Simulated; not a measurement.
# Lead, beta-Sn type under r²SCAN: from relaxation to bulk modulus, part 2 of 2

The plan for lead in the beta-Sn type structure: relax it, solve it on a dense k-mesh, switch on spin-orbit coupling, then scale the cell to 7 volumes from 88 to 112 % of the relaxed one and try a fit of the equation of state. The k-meshes are 11×11×7 for the relaxation; 18×18×12 for the dense run; 11×11×7 for spin-orbit coupling; 12×12×8 for the volumes.

DFT, r2SCAN, plane waves (500 eV) with PAW, scalar-relativistic.

## Step 5: At 88 % of the relaxed volume

File input.yaml:

```yaml
crystal:
  lattice:
    - [-2.9613236147, 2.9367727222, 1.6032512168]
    - [2.9367727222, -2.9613236147, 1.6032512168]
    - [3.0050916235, 3.0050916235, -1.6482162213]
  atoms:
    - { symbol: Pb, position: [0.9988872412, 0.0011127588, 0.0] }
    - { symbol: Pb, position: [0.7511127588, 0.2488872412, 0.5] }
hamiltonian:
  xc: r2scan
  pseudopotentials:
    kind: paw
    paw:
      Pb: "pseudopotentials/Pb.paw"
basis:
  ecutwfc: 500
  fft_grid_basis: typed
kpoints:
  mp_grid: { grid: [12, 12, 8], shift: [0, 0, 0] }
magnetization:
  spin_polarized: false
scf:
  occupations: { method: fermi_dirac, width: 0.1 }
  lower_state_search: "off"
output:
  stress: true
  write_density: true
  write_potential: true
  elf: true
  volumetric_format: npy
```

The run is started by

```bash
$ dft run input.yaml --threads 1 --pin off --max-ram 3584MiB --backend cpu --events-out ev --progress --plain --runs-dir out
```

The program printed, shortened:

```text
[...]
Pseudopotentials: kind: paw
Pseudopotential: Pb, paw, valence charge 14, recommended cutoff 500 eV (meta_gga), <dir>
Functional definition: r2SCAN
[...]
Crystal: 2 atoms, lattice volume = 56.594 Å³
Basis set: ecut = 500 eV, 1449 PW (Γ), exchange–correlation on 144×144×144 points (64 copies of the dense FFT grid, shifted against one another)
Bands: 18, of which v1, the nominal top of the filled ones, is band 14 counted from 1 (13 counted from 0)
Symmetry: 4 space group operations
Space group: C2/c (ITA 15), of the structure as read, at distance tolerance 3.8e-5 Å
k-points: 320 of 1152
[...]
SCF iter   1: F=-23841.386237 eV  HF=-23841.379075 eV  |F-HF|=7.16e-3  |Δ(HF+E_count)|=         —  Δρ=8.13e-3  dr2=2.41e-2  dr2_τ=5.74e-3  ethr=1.77e-3  ⟨swp⟩=6.0  Hψ=31722  notcnv=0
[...]
SCF iter   6: F=-23841.395007 eV  HF=-23841.395007 eV  |F-HF|=1.62e-8  |Δ(HF+E_count)|=   2.37e-6  Δρ=1.04e-5  dr2=6.88e-8  dr2_τ=1.68e-9  ethr=3.57e-10  ⟨swp⟩=8.9  Hψ=46093  notcnv=0
[...]
SCF converged after 6 iterations
Free energy (F): -23841.395007 eV
[...]
E sigma→0 (E₀):  -23841.378201 eV
Entropy (-TS):   -0.033613 eV (-16.806 meV/atom)
Fermi energy:    11.763923 eV
[...]
--- Stress (GPa, compression-positive) ---
        7.550287      -0.205400       0.259619
       -0.205400       7.550287       0.259619
        0.259619       0.259619       7.085217
  P = ⅓ Tr σ = 7.3953 GPa (73.953 kbar)
--- Band table (eV; the first three rows and the last of 320) ---
  k-point 0: bands = ["-6.3859", "-6.2042", "-6.1550", "-6.1312", "-5.7421", "-5.7419", "-5.7244", "-5.7229", "-5.5538", "-5.3311", "-1.0783", "6.0308", "9.5861", "9.8030", "15.8868", "18.2540", "18.3072", "19.4250"]
[...]
```

It took 64 s on 1 thread of Intel Xeon Platinum 8259CL at 2.50GHz (Skylake/Cascade Lake), shared host; peak memory 0.96 GiB.

The maps below are laid out on this run's own conventional cell (a, b, c = 3.207, 8.341, 4.494 Å).

Density in a lattice plane of the grid's cell (edges 8.34 and 4.49 Å, at 0.000 of the third edge), which holds Pb.

Ten even steps from '0' (0.05 e/Å³) to '9' (10.44 e/Å³):
```
531000000000000000000013
000000000000000000000000
000000000000000000000000
000013431000000000000000
000026962000000000000000
000013431000000000000000
000000000000000000000000
000000000000000000000000
531000000000000000000013
962000000000000000000026
```
Columns run along the first of these edges and rows up along the second, over one cell in 24 and 10 even steps from the bottom left corner. Atoms in the plane (fractional): Pb at (1.00, 1.00), Pb at (0.25, 0.50).

ELF in the same plane.

Ten even steps from '0' (0.00) to '9' (0.39):
```
249985433567775322258994
999998887667764323557899
889999999875533346776678
458994249985222357776533
248970007984212467776421
458994249985222357776533
889999999875533346776678
999998887667764323557899
249985433567775322258994
007984212467776421248970
```
Columns run along the first of these edges and rows up along the second, over one cell in 24 and 10 even steps from the bottom left corner. Atoms in the plane (fractional): Pb at (1.00, 1.00), Pb at (0.25, 0.50).

Both are smooth fields of the valence electrons: close to the nuclei they are not physical.

## Step 6: At 92 % of the relaxed volume

input.yaml: that of step 5 with these lines changed.

```diff
@@ -2,5 +2,5 @@
   lattice:
-    - [-2.9613236147, 2.9367727222, 1.6032512168]
-    - [2.9367727222, -2.9613236147, 1.6032512168]
-    - [3.0050916235, 3.0050916235, -1.6482162213]
+    - [-3.0055289918, 2.9806116141, 1.6271838678]
+    - [2.9806116141, -3.0055289918, 1.6271838678]
+    - [3.0499503508, 3.0499503508, -1.6728200908]
   atoms:
```

The run is started by

```bash
$ dft run input.yaml --threads 1 --pin off --max-ram 3584MiB --backend cpu --events-out ev --progress --plain --runs-dir out
```

The program printed, shortened:

```text
[...]
[... 3 set-up lines as earlier in the session ...]
[...]
Crystal: 2 atoms, lattice volume = 59.167 Å³
Basis set: ecut = 500 eV, 1505 PW (Γ), exchange–correlation on 144×144×144 points (64 copies of the dense FFT grid, shifted against one another)
Bands: 18, of which v1, the nominal top of the filled ones, is band 14 counted from 1 (13 counted from 0)
[... 1 set-up line as earlier in the session ...]
Space group: C2/c (ITA 15), of the structure as read, at distance tolerance 3.9e-5 Å
k-points: 320 of 1152
[...]
SCF iter   1: F=-23841.480101 eV  HF=-23841.477402 eV  |F-HF|=2.70e-3  |Δ(HF+E_count)|=         —  Δρ=7.82e-3  dr2=2.34e-2  dr2_τ=4.56e-3  ethr=1.77e-3  ⟨swp⟩=5.9  Hψ=31475  notcnv=0
[...]
SCF iter   6: F=-23841.488295 eV  HF=-23841.488295 eV  |F-HF|=2.12e-8  |Δ(HF+E_count)|=   1.98e-6  Δρ=1.01e-5  dr2=6.25e-8  dr2_τ=1.68e-9  ethr=3.57e-10  ⟨swp⟩=8.8  Hψ=46013  notcnv=0
[...]
SCF converged after 6 iterations
Free energy (F): -23841.488295 eV
[...]
E sigma→0 (E₀):  -23841.470330 eV
Entropy (-TS):   -0.035929 eV (-17.965 meV/atom)
Fermi energy:    11.051312 eV
[...]
--- Stress (GPa, compression-positive) ---
        4.473129      -0.182017       0.209808
       -0.182017       4.473129       0.209808
        0.209808       0.209808       4.095998
  P = ⅓ Tr σ = 4.3474 GPa (43.474 kbar)
--- Band table (eV; the first three rows and the last of 320) ---
  k-point 0: bands = ["-6.9792", "-6.8188", "-6.7670", "-6.7485", "-6.4085", "-6.4082", "-6.3925", "-6.3911", "-6.2411", "-6.0399", "-1.4383", "5.1901", "9.0117", "9.2192", "15.1849", "17.3349", "17.3919", "18.3957"]
[...]
```

Run time: 57 s. Hardware: 1 thread of Intel Xeon Platinum 8259CL at 2.50GHz (Skylake/Cascade Lake), shared host; peak memory 0.97 GiB.

## Step 7: At 96 % of the relaxed volume

input.yaml: that of step 6 with these lines changed.

```diff
@@ -2,5 +2,5 @@
   lattice:
-    - [-3.0055289918, 2.9806116141, 1.6271838678]
-    - [2.9806116141, -3.0055289918, 1.6271838678]
-    - [3.0499503508, 3.0499503508, -1.6728200908]
+    - [-3.048470922, 3.0231975336, 1.6504324926]
+    - [3.0231975336, -3.048470922, 1.6504324926]
+    - [3.0935269575, 3.0935269575, -1.6967207497]
   atoms:
@@ -26,5 +26 @@
   stress: true
-  write_density: true
-  write_potential: true
-  elf: true
-  volumetric_format: npy
```

The run is started by

```bash
$ dft run input.yaml --threads 1 --pin off --max-ram 3584MiB --backend cpu --events-out ev --progress --plain --runs-dir out
```

The program printed, shortened:

```text
[...]
[... 3 set-up lines as earlier in the session ...]
[...]
Crystal: 2 atoms, lattice volume = 61.739 Å³
Basis set: ecut = 500 eV, 1553 PW (Γ), exchange–correlation on 144×144×144 points (64 copies of the dense FFT grid, shifted against one another)
Bands: 18, of which v1, the nominal top of the filled ones, is band 14 counted from 1 (13 counted from 0)
[... 2 set-up lines as earlier in the session ...]
k-points: 320 of 1152
[...]
SCF iter   1: F=-23841.530256 eV  HF=-23841.531014 eV  |F-HF|=7.57e-4  |Δ(HF+E_count)|=         —  Δρ=7.57e-3  dr2=2.30e-2  dr2_τ=3.64e-3  ethr=1.77e-3  ⟨swp⟩=5.9  Hψ=31376  notcnv=0
[...]
SCF iter   6: F=-23841.538060 eV  HF=-23841.538060 eV  |F-HF|=2.51e-8  |Δ(HF+E_count)|=   1.77e-6  Δρ=9.35e-6  dr2=6.16e-8  dr2_τ=1.08e-9  ethr=3.57e-10  ⟨swp⟩=3.5  Hψ=25910  notcnv=0
[...]
SCF converged after 6 iterations
Free energy (F): -23841.538060 eV
[...]
E sigma→0 (E₀):  -23841.518924 eV
Entropy (-TS):   -0.038272 eV (-19.136 meV/atom)
Fermi energy:    10.400541 eV
[...]
--- Stress (GPa, compression-positive) ---
        2.045565      -0.161041       0.166754
       -0.161041       2.045565       0.166754
        0.166754       0.166754       1.748110
  P = ⅓ Tr σ = 1.9464 GPa (19.464 kbar)
```

It took 62 s on 1 thread of Intel Xeon Platinum 8259CL at 2.50GHz (Skylake/Cascade Lake), shared host; peak memory 0.99 GiB.

## Step 8: At 100 % of the relaxed volume

input.yaml: that of step 7 with these lines changed.

```diff
@@ -2,5 +2,5 @@
   lattice:
-    - [-3.048470922, 3.0231975336, 1.6504324926]
-    - [3.0231975336, -3.048470922, 1.6504324926]
-    - [3.0935269575, 3.0935269575, -1.6967207497]
+    - [-3.0902359875, 3.0646163453, 1.6730439667]
+    - [3.0646163453, -3.0902359875, 1.6730439667]
+    - [3.1359093057, 3.1359093057, -1.7199663883]
   atoms:
@@ -26 +26,5 @@
   stress: true
+  write_density: true
+  write_potential: true
+  elf: true
+  volumetric_format: npy
```

The run is started by

```bash
$ dft run input.yaml --threads 1 --pin off --max-ram 3584MiB --backend cpu --events-out ev --progress --plain --runs-dir out
```

The program printed, shortened:

```text
[...]
[... 3 set-up lines as earlier in the session ...]
[...]
Crystal: 2 atoms, lattice volume = 64.312 Å³
Basis set: ecut = 500 eV, 1615 PW (Γ), exchange–correlation on 144×144×144 points (64 copies of the dense FFT grid, shifted against one another)
Bands: 18, of which v1, the nominal top of the filled ones, is band 14 counted from 1 (13 counted from 0)
[... 2 set-up lines as earlier in the session ...]
k-points: 320 of 1152
[...]
SCF iter   1: F=-23841.545870 eV  HF=-23841.549242 eV  |F-HF|=3.37e-3  |Δ(HF+E_count)|=         —  Δρ=7.39e-3  dr2=2.28e-2  dr2_τ=2.94e-3  ethr=1.77e-3  ⟨swp⟩=5.9  Hψ=31406  notcnv=0
[...]
SCF iter   6: F=-23841.553488 eV  HF=-23841.553488 eV  |F-HF|=2.82e-8  |Δ(HF+E_count)|=   1.75e-6  Δρ=8.88e-6  dr2=6.15e-8  dr2_τ=1.32e-9  ethr=3.57e-10  ⟨swp⟩=8.4  Hψ=44791  notcnv=0
[...]
SCF converged after 6 iterations
Free energy (F): -23841.553488 eV
[...]
E sigma→0 (E₀):  -23841.533167 eV
Entropy (-TS):   -0.040643 eV (-20.322 meV/atom)
Fermi energy:    9.804019 eV
[...]
--- Stress (GPa, compression-positive) ---
        0.125430      -0.142258       0.130182
       -0.142258       0.125430       0.130182
        0.130182       0.130182      -0.102509
  P = ⅓ Tr σ = 0.0495 GPa (0.495 kbar)
--- Band table (eV; the first three rows and the last of 320) ---
  k-point 0: bands = ["-8.0467", "-7.9212", "-7.8677", "-7.8569", "-7.5945", "-7.5940", "-7.5813", "-7.5798", "-7.4603", "-7.2948", "-2.0810", "3.7139", "8.0012", "8.1921", "13.9545", "15.6955", "15.7570", "16.5726"]
[...]
```

Wall time 85 s (1 thread of Intel Xeon Platinum 8259CL at 2.50GHz (Skylake/Cascade Lake), shared host); peak memory 1 GiB.

## Step 9: At 104 % of the relaxed volume

input.yaml: that of step 8 with these lines changed.

```diff
@@ -2,5 +2,5 @@
   lattice:
-    - [-3.0902359875, 3.0646163453, 1.6730439667]
-    - [3.0646163453, -3.0902359875, 1.6730439667]
-    - [3.1359093057, 3.1359093057, -1.7199663883]
+    - [-3.1309016507, 3.1049448693, 1.6950602279]
+    - [3.1049448693, -3.1309016507, 1.6950602279]
+    - [3.1771760026, 3.1771760026, -1.7426001206]
   atoms:
```

The run is started by

```bash
$ dft run input.yaml --threads 1 --pin off --max-ram 3584MiB --backend cpu --events-out ev --progress --plain --runs-dir out
```

The program printed, shortened:

```text
[...]
[... 3 set-up lines as earlier in the session ...]
[...]
Crystal: 2 atoms, lattice volume = 66.884 Å³
Basis set: ecut = 500 eV, 1717 PW (Γ), exchange–correlation on 144×144×144 points (64 copies of the dense FFT grid, shifted against one another)
Bands: 18, of which v1, the nominal top of the filled ones, is band 14 counted from 1 (13 counted from 0)
[... 1 set-up line as earlier in the session ...]
Space group: C2/c (ITA 15), of the structure as read, at distance tolerance 4.1e-5 Å
k-points: 320 of 1152
[...]
SCF iter   1: F=-23841.534230 eV  HF=-23841.539446 eV  |F-HF|=5.22e-3  |Δ(HF+E_count)|=         —  Δρ=7.22e-3  dr2=2.26e-2  dr2_τ=2.40e-3  ethr=1.77e-3  ⟨swp⟩=5.9  Hψ=31309  notcnv=0
[...]
SCF iter   6: F=-23841.541761 eV  HF=-23841.541761 eV  |F-HF|=3.13e-8  |Δ(HF+E_count)|=   1.81e-6  Δρ=8.46e-6  dr2=6.12e-8  dr2_τ=1.68e-9  ethr=3.57e-10  ⟨swp⟩=8.4  Hψ=44782  notcnv=0
[...]
SCF converged after 6 iterations
Free energy (F): -23841.541761 eV
[...]
E sigma→0 (E₀):  -23841.520251 eV
Entropy (-TS):   -0.043021 eV (-21.510 meV/atom)
Fermi energy:    9.255452 eV
[...]
--- Stress (GPa, compression-positive) ---
       -1.395199      -0.125844       0.099650
       -0.125844      -1.395199       0.099650
        0.099649       0.099649      -1.564966
  P = ⅓ Tr σ = -1.4518 GPa (-14.518 kbar)
--- Band table (eV; the first three rows and the last of 320) ---
  k-point 0: bands = ["-8.5288", "-8.4175", "-8.3643", "-8.3564", "-8.1248", "-8.1241", "-8.1126", "-8.1111", "-8.0038", "-7.8532", "-2.3696", "3.0622", "7.5544", "7.7380", "13.4120", "14.9617", "15.0243", "15.7575"]
[...]
```

Wall time 82 s (1 thread of Intel Xeon Platinum 8259CL at 2.50GHz (Skylake/Cascade Lake), shared host); peak memory 1 GiB.

## Step 10: At 108 % of the relaxed volume

input.yaml: that of step 9 with these lines changed.

```diff
@@ -2,5 +2,5 @@
   lattice:
-    - [-3.1309016507, 3.1049448693, 1.6950602279]
-    - [3.1049448693, -3.1309016507, 1.6950602279]
-    - [3.1771760026, 3.1771760026, -1.7426001206]
+    - [-3.1705375249, 3.1442521417, 1.7165189645]
+    - [3.1442521417, -3.1705375249, 1.7165189645]
+    - [3.2173976902, 3.2173976902, -1.7646606919]
   atoms:
```

The run is started by

```bash
$ dft run input.yaml --threads 1 --pin off --max-ram 3584MiB --backend cpu --events-out ev --progress --plain --runs-dir out
```

The program printed, shortened:

```text
[...]
[... 3 set-up lines as earlier in the session ...]
[...]
Crystal: 2 atoms, lattice volume = 69.457 Å³
Basis set: ecut = 500 eV, 1779 PW (Γ), exchange–correlation on 144×144×144 points (64 copies of the dense FFT grid, shifted against one another)
Bands: 18, of which v1, the nominal top of the filled ones, is band 14 counted from 1 (13 counted from 0)
[... 2 set-up lines as earlier in the session ...]
k-points: 320 of 1152
[...]
SCF iter   1: F=-23841.501101 eV  HF=-23841.507514 eV  |F-HF|=6.41e-3  |Δ(HF+E_count)|=         —  Δρ=7.06e-3  dr2=2.24e-2  dr2_τ=1.99e-3  ethr=1.77e-3  ⟨swp⟩=6.0  Hψ=31279  notcnv=0
[...]
SCF iter   6: F=-23841.508538 eV  HF=-23841.508538 eV  |F-HF|=3.40e-8  |Δ(HF+E_count)|=   1.93e-6  Δρ=8.11e-6  dr2=6.02e-8  dr2_τ=2.02e-9  ethr=3.57e-10  ⟨swp⟩=8.4  Hψ=44707  notcnv=0
[...]
SCF converged after 6 iterations
Free energy (F): -23841.508538 eV
[...]
E sigma→0 (E₀):  -23841.485849 eV
Entropy (-TS):   -0.045378 eV (-22.689 meV/atom)
Fermi energy:    8.749493 eV
[...]
--- Stress (GPa, compression-positive) ---
       -2.599573      -0.111859       0.074583
       -0.111859      -2.599573       0.074583
        0.074583       0.074583      -2.721908
  P = ⅓ Tr σ = -2.6404 GPa (-26.404 kbar)
--- Band table (eV; the first three rows and the last of 320) ---
  k-point 0: bands = ["-8.9808", "-8.8820", "-8.8297", "-8.8241", "-8.6191", "-8.6182", "-8.6079", "-8.6063", "-8.5096", "-8.3721", "-2.6397", "2.4592", "7.1408", "7.3175", "12.9106", "14.2777", "14.3409", "15.0012"]
[...]
```

Run time: 87 s. Hardware: 1 thread of Intel Xeon Platinum 8259CL at 2.50GHz (Skylake/Cascade Lake), shared host; peak memory 1 GiB.

## Step 11: At 112 % of the relaxed volume

input.yaml: that of step 10 with these lines changed.

```diff
@@ -2,5 +2,5 @@
   lattice:
-    - [-3.1705375249, 3.1442521417, 1.7165189645]
-    - [3.1442521417, -3.1705375249, 1.7165189645]
-    - [3.2173976902, 3.2173976902, -1.7646606919]
+    - [-3.2092064277, 3.1826004595, 1.7374541859]
+    - [3.1826004595, -3.2092064277, 1.7374541859]
+    - [3.2566381148, 3.2566381148, -1.7861830653]
   atoms:
@@ -26,5 +26 @@
   stress: true
-  write_density: true
-  write_potential: true
-  elf: true
-  volumetric_format: npy
```

The run is started by

```bash
$ dft run input.yaml --threads 1 --pin off --max-ram 3584MiB --backend cpu --events-out ev --progress --plain --runs-dir out
```

The program printed, shortened:

```text
[...]
[... 3 set-up lines as earlier in the session ...]
[...]
Crystal: 2 atoms, lattice volume = 72.029 Å³
Basis set: ecut = 500 eV, 1827 PW (Γ), exchange–correlation on 144×144×160 points (64 copies of the dense FFT grid, shifted against one another)
Bands: 18, of which v1, the nominal top of the filled ones, is band 14 counted from 1 (13 counted from 0)
[... 1 set-up line as earlier in the session ...]
Space group: C2/c (ITA 15), of the structure as read, at distance tolerance 4.2e-5 Å
k-points: 320 of 1152
[...]
SCF iter   1: F=-23841.450760 eV  HF=-23841.457833 eV  |F-HF|=7.07e-3  |Δ(HF+E_count)|=         —  Δρ=6.92e-3  dr2=2.24e-2  dr2_τ=1.69e-3  ethr=1.77e-3  ⟨swp⟩=6.0  Hψ=31217  notcnv=0
[...]
SCF iter   6: F=-23841.458301 eV  HF=-23841.458301 eV  |F-HF|=3.74e-8  |Δ(HF+E_count)|=   2.06e-6  Δρ=7.76e-6  dr2=5.72e-8  dr2_τ=2.15e-9  ethr=3.57e-10  ⟨swp⟩=3.5  Hψ=26929  notcnv=0
[...]
SCF converged after 6 iterations
Free energy (F): -23841.458301 eV
[...]
E sigma→0 (E₀):  -23841.434454 eV
Entropy (-TS):   -0.047694 eV (-23.847 meV/atom)
Fermi energy:    8.281527 eV
[...]
--- Stress (GPa, compression-positive) ---
       -3.552256      -0.100128       0.054332
       -0.100128      -3.552256       0.054332
        0.054332       0.054332      -3.636382
  P = ⅓ Tr σ = -3.5803 GPa (-35.803 kbar)
```

Run time: 68 s. Hardware: 1 thread of Intel Xeon Platinum 8259CL at 2.50GHz (Skylake/Cascade Lake), shared host; peak memory 1.1 GiB.

## Step 12: Energy and pressure against volume

The cell was scaled evenly, with its shape and the fractional positions fixed.

```
V (Å³/atom)  E − E₀ (meV/atom)  P from the stress (GPa)  P from the fit (GPa)
     28.297               77.5                     7.40                  7.32
     29.583               31.4                     4.35                  4.27
     30.870                7.1                     1.95                  1.87
     32.156                0.0                     0.05                 -0.02
     33.442                6.5                    -1.45                 -1.53
     34.728               23.7                    -2.64                 -2.71
     36.015               49.4                    -3.58                 -3.65
```

Fit (Birch-Murnaghan, third order): V₀ = 32.137 Å³/atom, B₀ = 42 GPa, B₀′ = 4.9, largest residual 0.01 meV/atom.

Fit and stress differ a little: one follows E(σ → 0), the other the smeared free energy.

## Step 13: What came out

This closing draws on all 2 parts.

| quantity | value |
| --- | --- |
| space group (spins left aside) | C2/c (No. 15) |
| conventional cell | a = 3.346 Å, b = 8.704 Å, c = 4.690 Å, β = 109.67° |
| volume | 32.156 Å³/atom |
| shortest distance | 3.211 Å |
| gap on the mesh | none (levels filled in part) |
| relative to fcc | +85 meV/atom |
| V₀, B₀, B₀′ | 32.137 Å³/atom, 42 GPa, 4.9 |

In words: The relaxation enlarged the cell by 1.0 % in volume. The cell has left its prototype: it ends as C2/c. What follows belongs to that structure, not to the type named at the start. The mesh has less symmetry than the lattice, which may have let the distortion in. It lies 85 meV/atom above the element's reference form at the same level (fcc, from a run of its own). Levels at the Fermi energy are filled in part, as in a metal. Totals with and without spin-orbit coupling (+33.3 eV/atom apart) can't be read as binding, since the two-component data shift the zero of energy. B₀ comes out at 42 GPa; letting shape and positions relax at each volume could only lower it.
